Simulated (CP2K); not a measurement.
# One shape, several levels: triplet CH2BF3O

Wanted: a comparison of 4 runs (UB3LYP/6-31G*, AM1, PM3, PM6) of triplet CH2BF3O. 

Program for the calculation: CP2K 2026.2.

2 further runs of the same task are left out: 2 set aside as unsound or not needed.

## Step 1: Starting point

The species is CH2BF3O (8 atoms), meant as a triplet with charge 0. As SMILES of the parent species, `OC(F)B(F)F`. The coordinates come from a PBE0-D4/def2-TZVP relaxation. This is one conformer, not always the lowest. That shape belongs to the parent species and isn't relaxed for this state.

Bond lengths: O1–C2 1.380 Å, C2–F3 1.386 Å, C2–B4 1.595 Å, B4–F5 1.314 Å, B4–F6 1.309 Å, O1–H7 0.962 Å, C2–H8 1.100 Å. Angles: O1–C2–F3 110.6°, O1–C2–B4 107.3°, F3–C2–B4 110.4°, C2–B4–F5 119.4°, C2–B4–F6 122.0°, F5–B4–F6 118.6°, O1–C2–H8 111.6°, F3–C2–H8 105.5°, B4–C2–H8 111.5°, C2–O1–H7 109.7°.

## Step 2: A single-point energy at UB3LYP/6-31G(d) (spherical functions) (run 1)

qs.inp

```
&GLOBAL
    PROJECT qs
    RUN_TYPE ENERGY
    PRINT_LEVEL MEDIUM
&END GLOBAL

&FORCE_EVAL
    METHOD Quickstep
    &DFT
        BASIS_SET_FILE_NAME ./6_31gs.basis
        POTENTIAL_FILE_NAME POTENTIAL
        MULTIPLICITY 3
        SPIN_POLARIZED T
        &QS
            METHOD GAPW
            EPS_DEFAULT 1.0E-10
        &END QS
        ! plane-wave cutoff in Ry
        &MGRID
            CUTOFF 280
            REL_CUTOFF 50
            NGRIDS 4
        &END MGRID
        &POISSON
            PERIODIC NONE
            POISSON_SOLVER MULTIPOLE
        &END POISSON
        ! self-consistent field
        &SCF
            SCF_GUESS ATOMIC
            EPS_SCF 1.0E-06
            MAX_SCF 50
            &OT
                MINIMIZER DIIS
                PRECONDITIONER FULL_ALL
            &END OT
            &OUTER_SCF
                EPS_SCF 1.0E-06
                MAX_SCF 8
            &END OUTER_SCF
        &END SCF
        ! exchange and correlation
        &XC
            &XC_FUNCTIONAL
                &HYB_GGA_XC_B3LYP
                &END HYB_GGA_XC_B3LYP
            &END XC_FUNCTIONAL
            ! exact exchange
            &HF
                FRACTION 0.2
                &SCREENING
                    EPS_SCHWARZ 1.0E-10
                &END SCREENING
                &MEMORY
                    MAX_MEMORY 1050
                &END MEMORY
            &END HF
        &END XC
        &PRINT
            &MOMENTS
                PERIODIC F
                REFERENCE COM
                MAX_MOMENT 1
            &END MOMENTS
            &MO_CUBES
                NLUMO 5
                NHOMO -1
                WRITE_CUBE F
            &END MO_CUBES
            &LOWDIN ON
            &END LOWDIN
            &HIRSHFELD OFF
            &END HIRSHFELD
            &MO_MOLDEN ON
                NDIGITS 8
                NLUMO 5
            &END MO_MOLDEN
        &END PRINT
    &END DFT
    ! structure
    &SUBSYS
        ! vacuum box
        &CELL
            ABC 9.4 10.9 9.7
            PERIODIC NONE
        &END CELL
        &COORD
            O      4.539000     4.193500     5.520850
            C      5.182800     5.353300     5.141050
            F      5.903000     5.880200     6.201350
            B      4.062800     6.383400     4.662450
            F      3.478300     6.206500     3.498650
            F      3.713300     7.415700     5.387650
            H      5.181700     3.484300     5.621050
            H      5.921700     5.165200     4.348450
        &END COORD
        &KIND O
            BASIS_SET 6-31Gs
            POTENTIAL ALL
            LEBEDEV_GRID 194
            RADIAL_GRID 100
        &END KIND
        &KIND C
            BASIS_SET 6-31Gs
            POTENTIAL ALL
            LEBEDEV_GRID 194
            RADIAL_GRID 100
        &END KIND
        &KIND F
            BASIS_SET 6-31Gs
            POTENTIAL ALL
            LEBEDEV_GRID 194
            RADIAL_GRID 100
        &END KIND
        &KIND B
            BASIS_SET 6-31Gs
            POTENTIAL ALL
            LEBEDEV_GRID 194
            RADIAL_GRID 100
        &END KIND
        &KIND H
            BASIS_SET 6-31Gs
            POTENTIAL ALL
            LEBEDEV_GRID 194
            RADIAL_GRID 100
        &END KIND
    &END SUBSYS
&END FORCE_EVAL
```

Run with:

```bash
OMP_NUM_THREADS=1 cp2k.psmp -i qs.inp -o qs.out
```

The log of the run:

```text
CP2K| version string:                                       CP2K version 2026.2
[...]
 GLOBAL| Method name                                                        CP2K
[...]
 GLOBAL| Run type                                                         ENERGY
[...]
 DFT| Spin unrestricted (spin-polarized) Kohn-Sham calculation               UKS
 DFT| Multiplicity                                                             3
[...]
 DFT| Charge                                                                   0
[...]
 FUNCTIONAL| HYB_GGA_XC_B3LYP:
[...]
 QS| Method:                                                                GAPW
[...]
 QS| Density cutoff [a.u.]:                                                140.0
[...]
 QS| Relative density cutoff [a.u.]:                                        25.0
[...]
                             - Atoms:                                          8
[...]
                             - Spherical basis functions:                     88
[...]
 Number of electrons:                                                         25
[...]
     1 OT DIIS     0.15E+00    5.0     0.17371221      -418.2627415994 -4.18E+02
[...]
    27 OT DIIS     0.15E+00    2.0     0.00000032      -438.7551500074 -1.36E-09
  *** SCF run converged in    27 steps ***
[...]
  Overlap energy of the core charge distribution:               0.00001359488562
  Self energy of the core charge distribution:               -434.78632162786010
  Core Hamiltonian energy:                                    -32.80944293843601
  Hartree energy:                                             100.26594994737940
  Exchange-correlation energy:                                -14.66728953859525
  Hartree-Fock Exchange energy:                                -9.63908045985478
[...]
  Dipole moment [Debye]
    X=  0.2968051E+01 Y= -0.2391736E+01 Z= -0.7707211E-01  Total=      3.8125672
[...]
 HOMO - LUMO gap [eV] :    2.504392
 ENERGY| Total FORCE_EVAL ( QS ) energy [hartree]           -438.755150007367774
[...]
```

Wall time 2.7 min (1 thread of Arm Neoverse V2, shared host); peak memory 0.74 GiB.

## Step 3: The energy at AM1 (run 2)

qs.inp

```
&GLOBAL
  PROJECT qs
  RUN_TYPE ENERGY
  PRINT_LEVEL MEDIUM
&END
&FORCE_EVAL
  METHOD Quickstep
  &DFT
    MULTIPLICITY 3
    UNRESTRICTED_KOHN_SHAM T
    &QS
      METHOD AM1
      EPS_DEFAULT 1.0E-10
      &SE
        &COULOMB
          CUTOFF [angstrom] 50
          RC_RANGE [angstrom] 0
        &END
        &EXCHANGE
          CUTOFF [angstrom] 50
          RC_RANGE [angstrom] 0
        &END
      &END
    &END
    &POISSON
      PERIODIC NONE
      POISSON_SOLVER ANALYTIC
    &END
    &SCF
      SCF_GUESS ATOMIC
      EPS_SCF 1.0E-07
      MAX_SCF 80
      ADDED_MOS 2
      &DIAGONALIZATION
        ALGORITHM STANDARD
      &END
      &MIXING
        METHOD DIRECT_P_MIXING
        ALPHA 0.4
      &END
    &END
    &PRINT
      &MOMENTS
        PERIODIC F
        REFERENCE COM
        MAX_MOMENT 1
      &END
      &MO ON
        ENERGIES T
        OCCUPATION_NUMBERS T
        NDIGITS 6
        &EACH
          QS_SCF 0
        &END
        ADD_LAST NUMERIC
      &END
      &HIRSHFELD OFF
      &END
    &END
  &END
  &SUBSYS
    &CELL
      ABC 10.4 11.9 10.7
      PERIODIC NONE
    &END
    &COORD
      O      5.039000     4.693500     6.020850
      C      5.682800     5.853300     5.641050
      F      6.403000     6.380200     6.701350
      B      4.562800     6.883400     5.162450
      F      3.978300     6.706500     3.998650
      F      4.213300     7.915700     5.887650
      H      5.681700     3.984300     6.121050
      H      6.421700     5.665200     4.848450
    &END
  &END
&END
```

Run with:

```bash
OMP_NUM_THREADS=1 cp2k.psmp qs.inp > qs.out
```

The log of the run:

```text
CP2K| version string:                                       CP2K version 2026.2
[...]
 GLOBAL| Method name                                                        CP2K
[...]
 GLOBAL| Run type                                                         ENERGY
[...]
                             - Atoms:                                          8
[...]
                             - Spherical basis functions:                     26
[...]
 Number of electrons:                                                         19
[...]
     1 P_Mix/Diag. 0.40E+00    0.0     0.50450402       -66.5607957114 -6.66E+01
[...]
    48 DIIS/Diag.  0.87E-07    0.0     0.00000010       -73.5234396142 -1.14E-13
  *** SCF run converged in    48 steps ***
  Core-core repulsion energy [eV]:                           3157.01339940709340
  Core Hamiltonian energy [eV]:                             -3329.17763993383824
  Two-electron integral energy [eV]:                        -3657.02059453660695
  Electronic energy [eV]:                                   -5157.68793720214126
  Total energy [eV]:                                        -2000.67453779504808
  Atomic reference energy [eV]:                              1993.15106049785004
  Heat of formation [kcal/mol]:                              -173.49552182026233
[...]
 SE_DIPOLE| Moment [Debye]         -2.42856899       1.88166651       0.64459197
 SE_DIPOLE| Derivative [a.u.]       0.00000000       0.00000000       0.00000000
 ENERGY| Total FORCE_EVAL ( QS ) energy [hartree]            -73.523439614152764
[...]
```

Run time: 0.3 s. Hardware: 1 thread of Arm Neoverse V2, shared host.

Run 3 isn't shown in full; the table further down has it.

## Step 4: A single-point energy at PM6 (run 4)

molecule.xyz

```xyz
8

O     -0.197300    -1.323900     0.466200
C      0.446500    -0.164100     0.086400
F      1.166700     0.362800     1.146700
B     -0.673500     0.866000    -0.392200
F     -1.258000     0.689100    -1.556000
F     -1.023000     1.898300     0.333000
H      0.445400    -2.033100     0.566400
H      1.185400    -0.352200    -0.706200
```

run.inp

```
&FORCE_EVAL
    METHOD Quickstep
    &DFT
        CHARGE 0
        MULTIPLICITY 3
        UNRESTRICTED_KOHN_SHAM T
        &QS
            METHOD PM6
            EPS_DEFAULT 1.0E-10
            &SE
                &COULOMB
                    CUTOFF [angstrom] 50
                    RC_RANGE [angstrom] 0
                &END COULOMB
                &EXCHANGE
                    CUTOFF [angstrom] 50
                    RC_RANGE [angstrom] 0
                &END EXCHANGE
            &END SE
        &END QS
        &POISSON
            PERIODIC NONE
            POISSON_SOLVER ANALYTIC
        &END POISSON
        &SCF
            SCF_GUESS ATOMIC
            EPS_SCF 1.0E-06
            MAX_SCF 100
            ADDED_MOS 2
            &DIAGONALIZATION
                ALGORITHM STANDARD
            &END DIAGONALIZATION
            &MIXING
                METHOD DIRECT_P_MIXING
                ALPHA 0.4
            &END MIXING
        &END SCF
        &PRINT
            &MOMENTS
                PERIODIC F
                REFERENCE COM
                MAX_MOMENT 1
            &END MOMENTS
            &MO ON
                ENERGIES T
                OCCUPATION_NUMBERS T
                NDIGITS 6
                &EACH
                    QS_SCF 0
                &END EACH
                ADD_LAST NUMERIC
            &END MO
            &HIRSHFELD OFF
            &END HIRSHFELD
        &END PRINT
    &END DFT
    &SUBSYS
        &CELL
            ABC [angstrom] 12.4 13.9 12.7
            PERIODIC NONE
        &END CELL
        &TOPOLOGY
            COORD_FILE_NAME molecule.xyz
            COORD_FILE_FORMAT XYZ
            &CENTER_COORDINATES
            &END CENTER_COORDINATES
        &END TOPOLOGY
    &END SUBSYS
&END FORCE_EVAL

&GLOBAL
    PROJECT_NAME run
    RUN_TYPE ENERGY
    PRINT_LEVEL MEDIUM
&END GLOBAL
```

Run with:

```bash
OMP_NUM_THREADS=1 cp2k.psmp -i run.inp -o run.out
```

The log of the run:

```text
CP2K| version string:                                       CP2K version 2026.2
[...]
 GLOBAL| Method name                                                        CP2K
[...]
 GLOBAL| Run type                                                         ENERGY
[...]
                             - Atoms:                                          8
[...]
                             - Spherical basis functions:                     26
[...]
 Number of electrons:                                                         19
[...]
     1 P_Mix/Diag. 0.40E+00    0.0     0.55436735       -64.3406048407 -6.43E+01
[...]
    34 DIIS/Diag.  0.14E-06    0.0     0.00000050       -70.1369251500 -2.56E-12
  *** SCF run converged in    34 steps ***
  Core-core repulsion energy [eV]:                           3009.39639895239407
  Core Hamiltonian energy [eV]:                             -3207.55951615520326
  Two-electron integral energy [eV]:                        -3420.71935114415510
  Electronic energy [eV]:                                   -4917.91919172728103
  Total energy [eV]:                                        -1908.52279277488697
  Atomic reference energy [eV]:                              1901.68602849784907
  Heat of formation [kcal/mol]:                              -157.65954211738557
[...]
 SE_DIPOLE| Moment [Debye]         -3.03420766       2.94217601       0.53658283
 SE_DIPOLE| Derivative [a.u.]       0.00000000       0.00000000       0.00000000
 ENERGY| Total FORCE_EVAL ( QS ) energy [hartree]            -70.136925149988230
[...]
```

Run time: 0.28 s. Hardware: 1 thread of Arm Neoverse V2, shared host.

## Step 5: All runs side by side

```csv
run,level,scheme,SCF convergence threshold,energy (Eh),dipole moment (D),HOMO energy (eV),wall time
1,UB3LYP/6-31G* (spherical functions),GAPW,1e-06,-438.755150,3.81,-2.20,2.7 min
2,AM1,–,1e-07,-73.523440,3.14,-7.42,0.3 s
3,PM3,–,1e-06,-66.942311,6.09,–,1.6 s
4,PM6,–,1e-06,-70.136925,4.26,-7.24,0.28 s
```

## Step 6: Results

| quantity | value |
| --- | --- |
| run 4: total energy | -70.13693 Eh |
| run 4: dipole moment | 4.26 D |
| run 4: HOMO energy (highest over α and β) | -7.24 eV |
| run 4: LUMO energy (lowest over α and β) | -4.35 eV |
| run 4: heat of formation | -157.7 kcal/mol |

**Reading.** The dipole moment (its size) runs from 3.14 D (AM1) to 6.09 D (PM3). Force-field and semi-empirical energies have zeros of their own, so their totals don't compare. All runs together took 2.7 min, the longest 2.7 min.
